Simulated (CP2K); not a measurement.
# PM6 run of C2H7BNOP (SMILES C=COB(N)P)

What is the vertical ionisation energy of C2H7BNOP at PM6? 

The calculation is run with CP2K 2026.2.

4 further runs of the same task are left out: 2 that didn't finish, 2 set aside as unsound or not needed.

## (1) The system as given

C2H7BNOP has 13 atoms, charge 0, and is taken as a singlet. SMILES: `C=COB(N)P`. Geometry: a rough force-field guess. This is one conformer, not always the lowest.

Bond lengths: C1–C2 1.378 Å, C2–O3 1.399 Å, O3–B4 1.492 Å, B4–N5 1.502 Å, B4–P6 1.979 Å, C1–H7 1.053 Å, C1–H8 1.043 Å, C2–H9 1.119 Å, N5–H10 1.043 Å, N5–H11 1.018 Å, P6–H12 1.445 Å, P6–H13 1.413 Å. Some angles: C1–C2–O3 119.5°, C2–O3–B4 126.3°, O3–B4–N5 120.4°, O3–B4–P6 120.5°, N5–B4–P6 118.4°, C1–C2–H9 119.1°, O3–C2–H9 121.4°, C2–C1–H7 118.9°, C2–C1–H8 116.7°, B4–N5–H10 102.7°.

## (2) The energy at PM6

molecule.xyz reads:

```xyz
13

C      0.119400    -2.419500     0.942200
C     -0.146200    -1.080900     0.748100
O      0.279900    -0.457200    -0.429600
B      0.205400     1.001700    -0.733100
N      0.681300     1.527600    -2.056700
P     -0.778200     2.229700     0.467700
H      0.622100    -2.953000     0.186200
H     -0.239900    -2.846200     1.824000
H     -0.665300    -0.506800     1.556200
H      1.704700     1.326300    -2.029200
H      0.231800     0.979200    -2.786500
H     -1.901900     1.350400     0.693900
H     -0.092700     1.813900     1.631600
```

gas.inp reads:

```
&GLOBAL
  PROJECT_NAME gas
  RUN_TYPE ENERGY
  PRINT_LEVEL MEDIUM
&END GLOBAL
&FORCE_EVAL
  METHOD QUICKSTEP
  &DFT
    CHARGE 0
    MULTIPLICITY 1
    &QS
      METHOD PM6
      EPS_DEFAULT 1.0E-10
      &SE
        &COULOMB
          CUTOFF [angstrom] 50
          RC_RANGE [angstrom] 0
        &END COULOMB
        &EXCHANGE
          CUTOFF [angstrom] 50
          RC_RANGE [angstrom] 0
        &END EXCHANGE
      &END SE
    &END QS
    &POISSON
      PERIODIC NONE
      POISSON_SOLVER ANALYTIC
    &END POISSON
    &SCF
      SCF_GUESS ATOMIC
      EPS_SCF 1.0E-07
      MAX_SCF 80
      ADDED_MOS 2
      &DIAGONALIZATION
        ALGORITHM STANDARD
      &END DIAGONALIZATION
      &MIXING
        METHOD DIRECT_P_MIXING
        ALPHA 0.4
      &END MIXING
    &END SCF
    &PRINT
      &MOMENTS
        PERIODIC F
        REFERENCE COM
        MAX_MOMENT 1
      &END MOMENTS
      &MO ON
        ENERGIES T
        OCCUPATION_NUMBERS T
        NDIGITS 6
        &EACH
          QS_SCF 0
        &END EACH
        ADD_LAST NUMERIC
      &END MO
      &HIRSHFELD OFF
      &END HIRSHFELD
    &END PRINT
  &END DFT
  &SUBSYS
    &CELL
      ABC [angstrom] 19.6 21.2 20.6
      PERIODIC NONE
    &END CELL
    &TOPOLOGY
      COORD_FILE_NAME molecule.xyz
      COORD_FILE_FORMAT XYZ
      &CENTER_COORDINATES
      &END CENTER_COORDINATES
    &END TOPOLOGY
  &END SUBSYS
&END FORCE_EVAL
```

On the command line:

```bash
$ OMP_NUM_THREADS=1 cp2k.psmp -i gas.inp > gas.out 2>&1
```

Standard output:

```text
CP2K| version string:                                       CP2K version 2026.2
[...]
 GLOBAL| Method name                                                        CP2K
[...]
 GLOBAL| Run type                                                         ENERGY
[...]
                             - Atoms:                                         13
[...]
                             - Spherical basis functions:                     36
[...]
 Number of electrons:                                                         34
[...]
     1 P_Mix/Diag. 0.40E+00    0.0     0.82175838       -28.2824504726 -2.83E+01
[...]
    18 DIIS/Diag.  0.65E-07    0.0     0.00000009       -37.0689149874 -6.75E-13
  *** SCF run converged in    18 steps ***
  Core-core repulsion energy [eV]:                           2598.99054197320902
  Core Hamiltonian energy [eV]:                             -1635.20076481748038
  Two-electron integral energy [eV]:                        -3944.97250404893884
  Electronic energy [eV]:                                   -3607.68701684194957
  Total energy [eV]:                                        -1008.69647486874089
  Atomic reference energy [eV]:                              1007.69602198055350
  Heat of formation [kcal/mol]:                               -23.07099350951660
[...]
 SE_DIPOLE| Moment [Debye]         -0.19515098       2.25492201      -1.19652118
 SE_DIPOLE| Derivative [a.u.]       0.00000000       0.00000000       0.00000000
 ENERGY| Total FORCE_EVAL ( QS ) energy [hartree]            -37.068914987420094
[...]
```

Run time: 0.4 s. Hardware: 1 thread of Arm Neoverse N1, shared host; peak memory 0.14 GiB.

## (3) The doublet cation, same level

molecule.xyz is that of step 2.

calc.inp reads:

```
&GLOBAL
 PROJECT_NAME calc
 RUN_TYPE ENERGY
 PRINT_LEVEL MEDIUM
&END GLOBAL

&FORCE_EVAL
 METHOD Quickstep
 &DFT
  CHARGE 1
  MULTIPLICITY 2
  SPIN_POLARIZED T
  ! Quickstep
  &QS
   METHOD PM6
   EPS_DEFAULT 1.0E-10
   &SE
    &COULOMB
     CUTOFF [angstrom] 50
     RC_RANGE [angstrom] 0
    &END COULOMB
    &EXCHANGE
     CUTOFF [angstrom] 50
     RC_RANGE [angstrom] 0
    &END EXCHANGE
   &END SE
  &END QS
  &POISSON
   PERIODIC NONE
   POISSON_SOLVER ANALYTIC
  &END POISSON
  &SCF
   SCF_GUESS ATOMIC
   EPS_SCF 1.0E-07
   MAX_SCF 100
   ADDED_MOS 2
   &DIAGONALIZATION
    ALGORITHM STANDARD
   &END DIAGONALIZATION
   &MIXING
    METHOD DIRECT_P_MIXING
    ALPHA 0.4
   &END MIXING
  &END SCF
  &PRINT
   &MOMENTS
    PERIODIC F
    REFERENCE COM
    MAX_MOMENT 1
   &END MOMENTS
   &MO ON
    ENERGIES T
    OCCUPATION_NUMBERS T
    NDIGITS 6
    &EACH
     QS_SCF 0
    &END EACH
    ADD_LAST NUMERIC
   &END MO
   &HIRSHFELD OFF
   &END HIRSHFELD
  &END PRINT
 &END DFT
 &SUBSYS
  &CELL
   ABC [angstrom] 19.6 21.2 20.6
   PERIODIC NONE
  &END CELL
  &TOPOLOGY
   COORD_FILE_NAME molecule.xyz
   COORD_FILE_FORMAT XYZ
   &CENTER_COORDINATES
   &END CENTER_COORDINATES
  &END TOPOLOGY
 &END SUBSYS
&END FORCE_EVAL
```

On the command line:

```bash
$ OMP_NUM_THREADS=1 cp2k.psmp -i calc.inp -o calc.out
```

Standard output:

```text
CP2K| version string:                                       CP2K version 2026.2
[...]
 GLOBAL| Method name                                                        CP2K
[...]
 GLOBAL| Run type                                                         ENERGY
[...]
                             - Atoms:                                         13
[...]
                             - Spherical basis functions:                     36
[...]
 Number of electrons:                                                         17
[...]
     1 P_Mix/Diag. 0.40E+00    0.0     0.40384181       -28.5509644731 -2.86E+01
[...]
    31 DIIS/Diag.  0.93E-07    0.0     0.00000010       -36.7246650026 -1.42E-13
  *** SCF run converged in    31 steps ***
  Core-core repulsion energy [eV]:                           2598.99054197320902
  Core Hamiltonian energy [eV]:                             -1594.17072565908734
  Two-electron integral energy [eV]:                        -4008.29754540887052
  Electronic energy [eV]:                                   -3598.31949836352214
  Total energy [eV]:                                         -999.32895639031381
  Atomic reference energy [eV]:                              1007.69602198055350
  Heat of formation [kcal/mol]:                               192.94913154368206
[...]
 SE_DIPOLE| Moment [Debye]         -0.78342358       8.78785993      -3.13003605
 SE_DIPOLE| Derivative [a.u.]       0.00000000       0.00000000       0.00000000
 ENERGY| Total FORCE_EVAL ( QS ) energy [hartree]            -36.724665002641387
[...]
```

Wall time 0.5 s (1 thread of Arm Neoverse N1, shared host); peak memory 0.14 GiB.

## (4) Outcome

Level: PM6.

| quantity | value |
| --- | --- |
| singlet C2H7BNOP: total energy | -37.06891 Eh |
| singlet C2H7BNOP: dipole moment | 2.56 D |
| singlet C2H7BNOP: HOMO energy | -9.70 eV |
| singlet C2H7BNOP: LUMO energy | -0.34 eV |
| singlet C2H7BNOP: HOMO–LUMO gap | 9.36 eV |
| singlet C2H7BNOP: heat of formation | -23.1 kcal/mol |
| doublet cation: total energy | -36.72467 Eh |
| doublet cation: HOMO energy (highest over α and β) | -13.64 eV |
| doublet cation: LUMO energy (lowest over α and β) | -8.80 eV |
| doublet cation: heat of formation | 192.9 kcal/mol |
| vertical ionisation energy (to the doublet cation) | 9.368 eV |

**Reading.** Removing an electron at fixed nuclei costs 9.37 eV (216 kcal/mol).
